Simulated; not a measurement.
**k/cubic: the cell at several levels of theory**

This is a trial cell built on a prototype, not taken from a measured structure, and it needn't be the compound's ground state.

Program: an electronic-structure code. PAW datasets, plane waves, zero pressure. The structure was generated, not taken from experiment, and needn't be the ground state; spin polarisation is off.

### Step 1. The cell

This is the cell as the run starts from it, not yet at rest; its lengths are not the crystal's.

Space group Cmmm (No. 65), orthorhombic; a = 6.593 Å, b = 9.323 Å, c = 3.296 Å in the conventional setting, 8.44 Å³ an atom. Around Sn lie 8 O at 2.02 Å; around O lie 2 Sn at 2.02 Å and 2 Hf at 2.02 Å; around O lie 4 Sn at 2.02 Å; around O lie 1 Hf at 2.02 Å and 3 Sn at 2.02 Å.

Structure file:

```
Sn O Hf
1.0
     3.29626   -4.66161    0.00000
     3.29626    4.66161    0.00000
     0.00000    0.00000    3.29626
Sn O Hf
3 8 1
Direct
  0.00000 0.00000 0.00000
  0.50000 0.00000 0.50000
  0.00000 0.50000 0.50000
  0.37500 0.62500 0.50000
  0.12500 0.87500 0.50000
  0.87500 0.62500 0.00000
  0.62500 0.87500 0.00000
  0.37500 0.12500 0.00000
  0.12500 0.37500 0.00000
  0.87500 0.12500 0.50000
  0.62500 0.37500 0.50000
  0.50000 0.50000 0.00000
```

### Step 2. Relaxing with PBE

File input.yaml:

```yaml
crystal:
  lattice:
    - [3.29625556, -4.66160931, 0.0]
    - [3.29625556, 4.66160931, 0.0]
    - [0.0, 0.0, 3.29625556]
  atoms:
    - { symbol: Sn, position: [0.0, 0.0, 0.0] }
    - { symbol: O, position: [0.375, 0.625, 0.5] }
    - { symbol: O, position: [0.125, 0.875, 0.5] }
    - { symbol: Sn, position: [0.5, 0.0, 0.5] }
    - { symbol: O, position: [0.875, 0.625, 0.0] }
    - { symbol: O, position: [0.625, 0.875, 0.0] }
    - { symbol: Sn, position: [0.0, 0.5, 0.5] }
    - { symbol: O, position: [0.375, 0.125, 0.0] }
    - { symbol: O, position: [0.125, 0.375, 0.0] }
    - { symbol: Hf, position: [0.5, 0.5, 0.0] }
    - { symbol: O, position: [0.875, 0.125, 0.5] }
    - { symbol: O, position: [0.625, 0.375, 0.5] }
kpoints:
  mp_grid: { grid: [4, 4, 8] }
hamiltonian:
  xc: pbe
scf:
  occupations: { method: fermi_dirac, width: 0.02 }
relax:
  f_tol: 0.005
  cell: {}
```

What it wrote:

```text
Engine: dft, x86_64-unknown-linux-gnu
Pseudopotentials: kind: paw
Pseudopotential: Sn, paw, valence charge 14, recommended cutoff 420 eV (normal), Sn.paw
Pseudopotential: O, paw, valence charge 6, recommended cutoff 420 eV (normal), O.paw
Pseudopotential: Hf, paw, valence charge 26, recommended cutoff 420 eV (normal), Hf.paw
Functional definition: PBE
  parameter kappa = 0.804
  parameter beta = 0.06672455060314922
  exchange = pbe_x(kappa = kappa, mu = beta*pi^2/3)
  correlation = pbe_c(beta = beta)
Crystal: 12 atoms, lattice volume = 101.300 Å³
Basis set: ecut = 420 eV, 1951 PW (Γ), exchange–correlation on 80×80×48 points (8 copies of the dense FFT grid, shifted against one another)
Bands: 70, of which v1, the nominal top of the filled ones, is band 58 counted from 1 (57 counted from 0)
Symmetry: 8 space group operations
Space group: Cmmm (ITA 65), of the structure as read, at distance tolerance 4.7e-5 Å
k-points: 35 of 128
Non-local potential: Sn, projectors of the file, l = 0: 2, l = 1: 2, l = 2: 2, l = 3: 2
Non-local potential: O, projectors of the file, l = 0: 2, l = 1: 2, l = 2: 1
Non-local potential: Hf, projectors of the file, l = 0: 3, l = 1: 2, l = 2: 2, l = 3: 3
PAW form: soft (Blöchl's): semilocal exchange-correlation on the pseudo side does not see the compensation charge
PAW one-centre angular grid: Sn, 590 points (default); XC on 64 Gauss nodes
PAW one-centre angular grid: O, 110 points (default); XC on 64 Gauss nodes
PAW one-centre angular grid: Hf, 590 points (default); XC on 64 Gauss nodes
Initial density: superposition of atomic densities (neutral atoms: chi_scale 0, normalization atom), corrected by the library's trained network
Initial wavefunctions: pseudopotential atomic-orbital guess
Functional: x = pbe(κ = 0.804, μ = 0.2195149727645171), c = pbe(β = 0.06672455060314922)
SCF iter   1: F=—  HF=-38326.699535 eV  |F-HF|=—  |Δ(HF+E_count)|=         —  Δρ=6.97e-3  dr2=4.32e-2  ethr=1.77e-3  ⟨swp⟩=6.1  Hψ=9766  notcnv=0  defer=15
preconditioner: auto → Resta (q_TF=auto, 2.791 Å⁻¹)  ε∞=4.7  [insulator: Δε(μ)=2.480 eV  Ē_g=20.491 eV  σ=0.020 eV  W_gap=1.00  n_scr=36 (ndim 8)  ℏωp=39.4 eV  f_vac=0.024  D(μ)=0.00/eV (n_scr^D=0)  ε∞_Penn≈4.7]
SCF iter   2: F=—  HF=-38326.689983 eV  |F-HF|=—  |Δ(HF+E_count)|=   9.55e-3  Δρ=3.06e-3  dr2=7.95e-3  ethr=3.72e-5  ⟨swp⟩=2.9  Hψ=4576  notcnv=0  defer=194
SCF iter   3: F=—  HF=-38326.688878 eV  |F-HF|=—  |Δ(HF+E_count)|=   1.11e-3  Δρ=9.50e-4  dr2=9.20e-4  ethr=6.85e-6  ⟨swp⟩=2.0  Hψ=4255  notcnv=0  defer=194
SCF iter   4: F=—  HF=-38326.688988 eV  |F-HF|=—  |Δ(HF+E_count)|=   1.10e-4  Δρ=3.68e-4  dr2=1.21e-4  ethr=7.93e-7  ⟨swp⟩=2.0  Hψ=4274  notcnv=0  defer=194
SCF iter   5: F=—  HF=-38326.688497 eV  |F-HF|=—  |Δ(HF+E_count)|=   4.91e-4  Δρ=1.47e-4  dr2=1.80e-5  ethr=1.04e-7  ⟨swp⟩=2.1  Hψ=4227  notcnv=0  defer=194
SCF iter   6: F=—  HF=-38326.689323 eV  |F-HF|=—  |Δ(HF+E_count)|=   8.26e-4  Δρ=5.86e-5  dr2=3.06e-6  ethr=1.55e-8  ⟨swp⟩=2.0  Hψ=4286  notcnv=0  defer=194
SCF iter   7: F=—  HF=-38326.689324 eV  |F-HF|=—  |Δ(HF+E_count)|=   1.56e-6  Δρ=2.31e-5  dr2=5.26e-7  ethr=2.64e-9  ⟨swp⟩=2.0  Hψ=4285  notcnv=0  defer=194
SCF iter   8: F=-38326.689325 eV  HF=-38326.689325 eV  |F-HF|=2.42e-8  |Δ(HF+E_count)|=   2.65e-7  Δρ=9.45e-6  dr2=8.68e-8  ethr=8.62e-11  ⟨swp⟩=5.9  Hψ=9491  notcnv=0
SCF 1 converged in 8 iterations: F = -38326.689325 eV  dr2 = 8.68e-8
relax step   1: F+E_penalty+E_count = -38326.68932463 eV  Δ(F+E_penalty+E_count) = +0.000e0 eV  max|allowed force component| = 3.892e-1 eV/Å  Δτ_max = 0.0000 Å  P = +113.515 GPa  Ω = 101.300 Å³  (8 SCF iters, dr2 threshold 1.00e-7 eV, accepted)
[... from here on, the SCF cycles and remarks between the steps are left out ...]
relax step   2: F+E_penalty+E_count = -38333.56801015 eV  Δ(F+E_penalty+E_count) = -6.879e0 eV  max|allowed force component| = 1.081e-1 eV/Å  Δτ_max = 0.0070 Å  P = +39.550 GPa  Ω = 116.667 Å³  energy of the carried Pulay correction = -1.047e-1 eV  (9 SCF iters, dr2 threshold 1.20e-6 eV, accepted)
relax step   3: F+E_penalty+E_count = -38335.03518615 eV  Δ(F+E_penalty+E_count) = -1.467e0 eV  max|allowed force component| = 9.199e-2 eV/Å  Δτ_max = 0.0082 Å  P = +9.703 GPa  Ω = 126.983 Å³  energy of the carried Pulay correction = -1.671e-1 eV  (9 SCF iters, dr2 threshold 1.20e-6 eV, accepted)
relax step   4: F+E_penalty+E_count = -38335.14200850 eV  Δ(F+E_penalty+E_count) = -1.068e-1 eV  max|allowed force component| = 5.796e-2 eV/Å  Δτ_max = 0.0046 Å  P = +1.257 GPa  Ω = 130.753 Å³  energy of the carried Pulay correction = -1.886e-1 eV  (8 SCF iters, dr2 threshold 1.20e-6 eV, accepted)
relax step   5: F+E_penalty+E_count = -38335.14187658 eV  Δ(F+E_penalty+E_count) = +1.319e-4 eV  max|allowed force component| = 1.225e-2 eV/Å  Δτ_max = 0.0031 Å  P = -0.014 GPa  Ω = 131.378 Å³  energy of the carried Pulay correction = -1.921e-1 eV  (6 SCF iters, dr2 threshold 1.20e-6 eV, accepted)
relax step   6: F+E_penalty+E_count = -38335.14210035 eV  Δ(F+E_penalty+E_count) = -2.238e-4 eV  max|allowed force component| = 2.609e-2 eV/Å  Δτ_max = 0.0015 Å  P = +0.006 GPa  Ω = 131.362 Å³  energy of the carried Pulay correction = -1.920e-1 eV  (5 SCF iters, dr2 threshold 1.31e-7 eV, accepted)
relax step   7: F+E_penalty+E_count = -38335.14217104 eV  Δ(F+E_penalty+E_count) = -7.069e-5 eV  max|allowed force component| = 7.966e-3 eV/Å  Δτ_max = 0.0019 Å  P = -0.000 GPa  Ω = 131.368 Å³  energy of the carried Pulay correction = -1.920e-1 eV  (5 SCF iters, dr2 threshold 4.25e-8 eV, accepted)
relax step   8: F+E_penalty+E_count = -38335.14218657 eV  Δ(F+E_penalty+E_count) = -1.552e-5 eV  max|allowed force component| = 2.904e-4 eV/Å  Δτ_max = 0.0006 Å  P = +0.000 GPa  Ω = 131.368 Å³  energy of the carried Pulay correction = -1.920e-1 eV  (5 SCF iters, dr2 threshold 3.97e-9 eV, accepted)
relax step   9: F+E_penalty+E_count = -38335.84034656 eV  Δ(F+E_penalty+E_count) = -6.982e-1 eV  max|allowed force component| = 1.630e-2 eV/Å  Δτ_max = 0.0000 Å  P = +6.404 GPa  Ω = 131.368 Å³  stress off target by 6.76e0 GPa  SCF on the basis re-selected at this cell (its energy is not comparable with the rows above)  (10 SCF iters)
relax step  10: F+E_penalty+E_count = -38335.89377423 eV  Δ(F+E_penalty+E_count) = -5.343e-2 eV  max|allowed force component| = 7.434e-3 eV/Å  Δτ_max = 0.0023 Å  P = +1.104 GPa  Ω = 134.584 Å³  energy of the carried Pulay correction = -2.179e-2 eV  (8 SCF iters, dr2 threshold 1.20e-6 eV, accepted)
relax step  11: F+E_penalty+E_count = -38335.89005805 eV  Δ(F+E_penalty+E_count) = +3.716e-3 eV  max|allowed force component| = 2.163e-2 eV/Å  Δτ_max = 0.0015 Å  P = -0.214 GPa  Ω = 135.459 Å³  energy of the carried Pulay correction = -2.835e-2 eV  (6 SCF iters, dr2 threshold 1.20e-6 eV, accepted)
relax step  12: F+E_penalty+E_count = -38335.89121955 eV  Δ(F+E_penalty+E_count) = -1.162e-3 eV  max|allowed force component| = 1.972e-3 eV/Å  Δτ_max = 0.0011 Å  P = -0.007 GPa  Ω = 135.329 Å³  energy of the carried Pulay correction = -2.736e-2 eV  (5 SCF iters, dr2 threshold 2.51e-7 eV, accepted)
relax step  13: F+E_penalty+E_count = -38335.91985348 eV  Δ(F+E_penalty+E_count) = -2.863e-2 eV  max|allowed force component| = 2.343e-3 eV/Å  Δτ_max = 0.0000 Å  P = +0.045 GPa  Ω = 135.329 Å³  stress off target by 1.30e-1 GPa  SCF on the basis re-selected at this cell (its energy is not comparable with the rows above)  (8 SCF iters)
relax step  14: F+E_penalty+E_count = -38335.91977611 eV  Δ(F+E_penalty+E_count) = +7.736e-5 eV  max|allowed force component| = 3.671e-3 eV/Å  Δτ_max = 0.0008 Å  P = -0.002 GPa  Ω = 135.367 Å³  energy of the carried Pulay correction = -2.111e-4 eV  (6 SCF iters, dr2 threshold 4.19e-8 eV, accepted)
relax step  15: F+E_penalty+E_count = -38335.91998539 eV  Δ(F+E_penalty+E_count) = -2.093e-4 eV  max|allowed force component| = 3.634e-3 eV/Å  Δτ_max = 0.0000 Å  P = -0.001 GPa  Ω = 135.367 Å³  stress off target by 4.32e-2 GPa  SCF on the basis re-selected at this cell (its energy is not comparable with the rows above)  (6 SCF iters)
basis re-selected at this cell: Δ(F+E_penalty+E_count) = -2.093e-4 eV, ΔP = +0.000 GPa vs the last step (what re-selecting the basis moved, of the pressure what is left beyond the Pulay correction that the steps carried, after the strain that the cell walked since its last selection, with what the two solves' SCF thresholds leave and, on support functions, any second-order correction that the steps lacked; it is no measure of the basis error at this ecutwfc). This SCF's stress stands 4.32e-2 GPa from its target on what of the cell is left free (relax.cell.stress_tol is 5.00e-2 GPa) and its largest allowed force component is 3.63e-3 eV/Å (relax.f_tol is 5.00e-3 eV/Å): within both
SCF converged after 6 iterations
Free energy (F): -38335.919985 eV
Harris-Foulkes:  -38335.919985 eV  (|F-HF|=1.46e-11)
Internal energy: -38335.919985 eV  (E = F + TS)
E sigma→0 (E₀):  -38335.919985 eV
Fermi energy:    12.492738 eV
--- Per-component energies (eV) ---
  E_band       = -85.334959
  E_kinetic    = 2390.583126
  E_local      = -10314.311652  (includes V_loc(G=0)·N_el)
  E_nonlocal   = -947.267053
  E_hartree    = 5030.461908
  E_xc         = -2029.175787
  E_vxc        = -1299.560305  (∫ρ·V_xc dr)
  E_paw        = -20632.740059  (= ΣΔE_a)
  E_vpaw       = 24.277316  (= ΣTr[D̂ρ^β])
  E_aug_tail   = 0.019471  (compensation charges beyond the density's cutoff)
  E_ewald      = -11833.489939
  E_smearing   = -0.000000  (= −TS)
  E_closure    = -0.000000  (closes the sum)
  Σ components = -38335.919985   (vs F -38335.919985, Δ=0.00e0)
--- Forces (eV/Å), atoms counted from 1 ---
  atom   1  Sn     0.00000000     0.00000000     0.00000000
  atom   2  O      0.00000000    -0.00216652     0.00000000
  atom   3  O      0.00000000     0.00363439     0.00000000
  atom   4  Sn    -0.00000000     0.00000000     0.00000000
  atom   5  O     -0.00143944    -0.00233546     0.00000000
  atom   6  O     -0.00143944     0.00233546     0.00000000
  atom   7  Sn     0.00000000     0.00000000     0.00000000
  atom   8  O      0.00143944    -0.00233546     0.00000000
  atom   9  O      0.00143944     0.00233546     0.00000000
  atom  10  Hf     0.00000000     0.00000000     0.00000000
  atom  11  O      0.00000000    -0.00363439     0.00000000
  atom  12  O      0.00000000     0.00216652     0.00000000
  max |Σ_I F_I| component: 8.67e-19 eV/Å
--- Stress (GPa, compression-positive) ---
        0.043196       0.000000       0.000000
        0.000000      -0.030491       0.000000
        0.000000       0.000000      -0.017083
  P = ⅓ Tr σ = -0.0015 GPa (-0.015 kbar)
--- Band table (eV; the first three rows and the last of 35) ---
  k-point 0: bands = ["-48.9380", "-17.6538", "-17.6465", "-17.5264", "-8.9424", "-8.7549", "-8.7354", "-8.4713", "-8.4680", "-8.4646", "-8.4384", "-8.4135", "-8.4054", "-8.3950", "-8.3543", "-8.3524", "-8.3411", "-8.3315", "-8.3224", "-7.0599", "-5.4725", "-4.9587", "-4.9470", "-4.9022", "-4.6904", "-3.7910", "-3.6278", "1.1658", "1.1702", "1.1840", "1.1872", "1.1965", "1.2042", "1.2540", "4.2615", "6.2700", "7.0538", "7.2043", "7.7155", "8.0872", "8.3229", "8.4327", "8.4733", "8.6466", "8.8809", "9.2406", "9.4088", "9.5919", "9.5993", "9.7308", "9.8052", "9.9303", "11.0853", "11.1587", "11.1721", "11.6854", "11.7656", "12.0496", "12.8643", "14.9229", "16.6179", "17.0444", "17.6102", "19.0305", "19.3557", "19.7446", "19.9740", "20.2142", "20.3139", "20.4337"]
[... 3 lines left out ...]
--- Relaxed structure (12 steps of the walk, 12 accepted, 3 SCFs on fresh bases) ---
  F+E_penalty+E_count = -38335.91998539 eV   max|allowed force component| = 3.634e-3 eV/Å   (the final SCF, on the basis selected at the relaxed cell)
  cell:  # Å, volume = 135.3667 Å³
    - [3.676594795312933, -5.134808770663829, 0.0]
    - [3.676594795312933, 5.134808770663829, 0.0]
    - [0.0, 0.0, 3.5851865953219444]
  atoms:
    - { symbol: Sn, position: [-7.332995628945799e-20, -1.7122859642542665e-20, 0.0] }
    - { symbol: O, position: [0.3755969419123324, 0.6244030580876676, 0.49999999999999994] }
    - { symbol: O, position: [0.1258083391249894, 0.8741916608750107, 0.49999999999999994] }
    - { symbol: Sn, position: [0.5, 2.7755575615628914e-17, 0.49999999999999994] }
    - { symbol: O, position: [0.8732464434108901, 0.624761171001654, 0.0] }
    - { symbol: O, position: [0.624761171001654, 0.8732464434108901, 0.0] }
    - { symbol: Sn, position: [2.7755575615628914e-17, 0.5, 0.49999999999999994] }
    - { symbol: O, position: [0.375238828998346, 0.12675355658910986, 0.0] }
    - { symbol: O, position: [0.12675355658910986, 0.375238828998346, 0.0] }
    - { symbol: Hf, position: [0.5, 0.5, 0.0] }
    - { symbol: O, position: [0.8741916608750107, 0.1258083391249894, 0.49999999999999994] }
    - { symbol: O, position: [0.6244030580876676, 0.3755969419123324, 0.49999999999999994] }
```

Run time: 83 s. Hardware: 1 × NVIDIA H100 80GB HBM3 with 2 threads of AMD EPYC 7R13 (Zen 3), shared host; peak host memory 1.2 GiB.

Ionic steps:

```csv
step,energy change (meV/atom),largest force (eV/Å),pressure (GPa),volume (Å³/atom)
1,0.0,0.3892,113.51,8.442
2,-573.2,0.1081,39.55,9.722
3,-695.5,0.0920,9.70,10.582
4,-704.4,0.0580,1.26,10.896
5,-704.4,0.0123,-0.01,10.948
6,-704.4,0.0261,0.01,10.947
7,-704.4,0.0080,0.00,10.947
8,-704.4,0.0003,0.00,10.947
9,-762.6,0.0163,6.40,10.947
10,-767.0,0.0074,1.10,11.215
11,-766.7,0.0216,-0.21,11.288
12,-766.8,0.0020,-0.01,11.277
13,-769.2,0.0023,0.04,11.277
14,-769.2,0.0037,0.00,11.281
15,-769.2,0.0036,0.00,11.281
```


The table lists every geometry solved, with passes on a fresh basis, whose energies don't compare exactly with the rows above.

|  | before | after | change |
| --- | --- | --- | --- |
| a (Å) | 6.593 | 7.353 | +11.54 % |
| b (Å) | 9.323 | 10.270 | +10.15 % |
| c (Å) | 3.296 | 3.585 | +8.77 % |
| volume (Å³/atom) | 8.442 | 11.281 | +33.63 % |
| shortest distance (Å) | 2.019 | 2.201 | +9.05 % |
| space group | Cmmm | Cmmm | same |

(Continued in part 2 of 3.)
